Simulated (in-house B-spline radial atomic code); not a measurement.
# Db⁵⁸⁺: symmetry-violating constants of one valence electron

How strongly does Db⁵⁸⁺ (core [Kr] 4d10) respond to a weak charge, an electron EDM and a larger nucleus? Each constant is a sum over states, at Dirac-Hartree-Fock, with RPA, and on Brueckner orbitals.

Program: an in-house B-spline radial atomic code, version 1. Level of theory: Dirac-Hartree-Fock, RPA and Brueckner orbitals, sums over states, B-spline basis. These are calculated values, not measurements, unless marked.

### Step 1. What is computed

```
element     : dubnium (Z = 105)
charge      : +58
closed core : [Kr] 4d10
nucleus     : mass number 268, rms radius 5.960 fm
```

### Step 2. The run

Settings:

```ini
basis_form = 2
Z = 105
core_configuration = [Kr] 4d10
rms_radius = 5.959947587995139
mass_number = 268
speed_of_light = 137.035999084
box_radius = 1.186
lmax = 6
intervals = 53
virtual_cutoff = 22050.0
```

The run is started by

```console
> python run_mb.py task.json out
```

The settings stand in task.json.

From the run's result record (rounded, not every field):

```text
{
  "status": "converged",
  "levels_used [hartree]": {
    "5s1/2": [-104.3396, -104.4445],
    "6s1/2": [-66.71189, -66.75075],
    "7s1/2": [-40.18351, -40.21614],
    "5p1/2": [-100.6646, -100.7693],
    "6p1/2": [-64.6993, -64.73947],
    "7p1/2": [-38.68875, -38.72353],
    "5p3/2": [-91.74151, -91.81519],
    "6p3/2": [-59.62738, -59.66149],
    "7p3/2": [-33.02424, -33.05805],
    "5d3/2": [-86.24749, -86.32875],
    "6d3/2": [-56.52885, -56.56723],
    "7d3/2": [-30.87024, -30.90888],
    "5d5/2": [-84.55464, -84.62975],
    "6d5/2": [-55.47338, -55.50971],
    "7d5/2": [-29.58586, -29.62284]
  },
  "lowest_core_excitation [hartree]": 12.8452
}
```

It took 43 s on 1 thread of AMD EPYC 7R43 (Zen 3), shared host; peak memory 0.25 GiB.

States that the finite box pushes up (7d3/2, 7d5/2, 7p1/2, 7p3/2, 7s1/2) are left out of the tables; the next lower states can be squeezed a little too.

Valence levels (eV):

```
state       DHF  Brueckner   shift
5s1/2  -2839.23   -2842.08   -2.85
6s1/2  -1815.32   -1816.38   -1.06
5p1/2  -2739.22   -2742.07   -2.85
6p1/2  -1760.56   -1761.65   -1.09
5p3/2  -2496.41   -2498.42   -2.01
6p3/2  -1622.54   -1623.47  -0.928
5d3/2  -2346.91   -2349.12   -2.21
6d3/2  -1538.23   -1539.27   -1.04
5d5/2  -2300.85   -2302.89   -2.04
```

### Step 3. Parity-violating amplitudes

In the record:

```text
{
  "pnc": [
    ["6s1/2", "5s1/2", 0.078405, 0.070991, 0.070934],
    ["5d3/2", "5s1/2", 0.70313, 0.6401, 0.64159],
    ["6p1/2", "5p1/2", 0.081924, 0.076583, 0.076864],
    ["5p3/2", "5p1/2", 0.76626, 0.70225, 0.70364],
    ["7s1/2", "5s1/2", 0.066737, 0.0612, 0.061226]
  ]
}
```

Size of E1 per unit weak charge (10⁻¹¹ e bohr):

| pair of states | DHF | RPA | Brueckner + RPA |
| --- | --- | --- | --- |
| 6s1/2 – 5s1/2 | 0.07841 | 0.07099 | 0.07093 |
| 5d3/2 – 5s1/2 | 0.7031 | 0.6401 | 0.6416 |
| 6p1/2 – 5p1/2 | 0.08192 | 0.07658 | 0.07686 |
| 5p3/2 – 5p1/2 | 0.7663 | 0.7023 | 0.7036 |

### Step 4. Electron EDM and scalar-pseudoscalar coupling

In the record:

```text
{
  "edm": [
    ["5s1/2", 1142.3, 1034.2, 1036.5, -9.1703, -8.3051, -8.3241],
    ["6s1/2", 1733.0, 1698.5, 1701.3, -13.923, -13.648, -13.671],
    ["5p1/2", -1186.9, -1082.5, -1084.7, 9.5288, 8.694, 8.712],
    ["6p1/2", -1772.4, -1740.9, -1743.8, 14.24, 13.99, 14.013]
  ]
}
```

Enhancement factor of the electron EDM:

```csv
state,DHF,RPA,Brueckner + RPA
5s1/2,1142,1034,1036
6s1/2,1733,1698,1701
5p1/2,-1187,-1082,-1085
6p1/2,-1772,-1741,-1744
```

### Step 5. Response to the nuclear radius

In the record:

```text
{
  "field_shift [state, GHz/fm^2 (three levels)]": [
    ["5s1/2", 20462.0, 20147.0, 20204.0],
    ["6s1/2", 10988.0, 10784.0, 10797.0],
    ["5p1/2", 3949.6, 3009.9, 3020.7],
    ["6p1/2", 2168.0, 1652.5, 1655.2],
    ["5p3/2", 0.053026, -640.54, -643.41],
    ["6p3/2", 0.032177, -379.64, -380.41],
    ["5d3/2", 0.00092991, -600.86, -602.81],
    ["6d3/2", 0.00060556, -367.63, -368.03],
    ["5d5/2", 6.2314e-08, -545.82, -547.26],
    ["6d5/2", 1.6498e-08, -339.78, -339.99]
  ]
}
```

Field-shift constants (GHz/fm²):

| state | DHF | RPA | Brueckner + RPA |
| --- | --- | --- | --- |
| 5s1/2 | 20462 | 20147 | 20204 |
| 6s1/2 | 10988 | 10784 | 10797 |
| 5p1/2 | 3950 | 3010 | 3021 |
| 6p1/2 | 2168 | 1652 | 1655 |
| 5p3/2 | 0.05303 | -640.5 | -643.4 |
| 6p3/2 | 0.03218 | -379.6 | -380.4 |
| 5d3/2 | 0.0009299 | -600.9 | -602.8 |
| 6d3/2 | 0.0006056 | -367.6 | -368.0 |

### Step 6. Results

```
                               quantity                   value
E1 (6s1/2 – 5s1/2) per unit weak charge  0.07093 × 10⁻¹¹ e bohr
                 EDM enhancement, 5s1/2                    1036
 atomic EDM per C_SP and nucleon, 5s1/2     -8.324 × 10⁻²⁰ e cm
                     field shift, 5s1/2           20204 GHz/fm²
```

What this shows: For 6s1/2 – 5s1/2 core polarisation (RPA) moves the amplitude by -9.5 % and the Brueckner orbitals by a further -0.080 %. The EDM enhancement of 5s1/2 is 1036, so in that state the EDM exceeds the electron's own. These effects come from s and p1/2 electrons at the nucleus and grow steeply with Z. 5p3/2 has no density at the nucleus, so its DHF field shift is near zero; the RPA value, -641 GHz/fm², comes from the core's response and has the opposite sign to that of the s states. Breit, QED, the neutron skin and higher orders are left out.
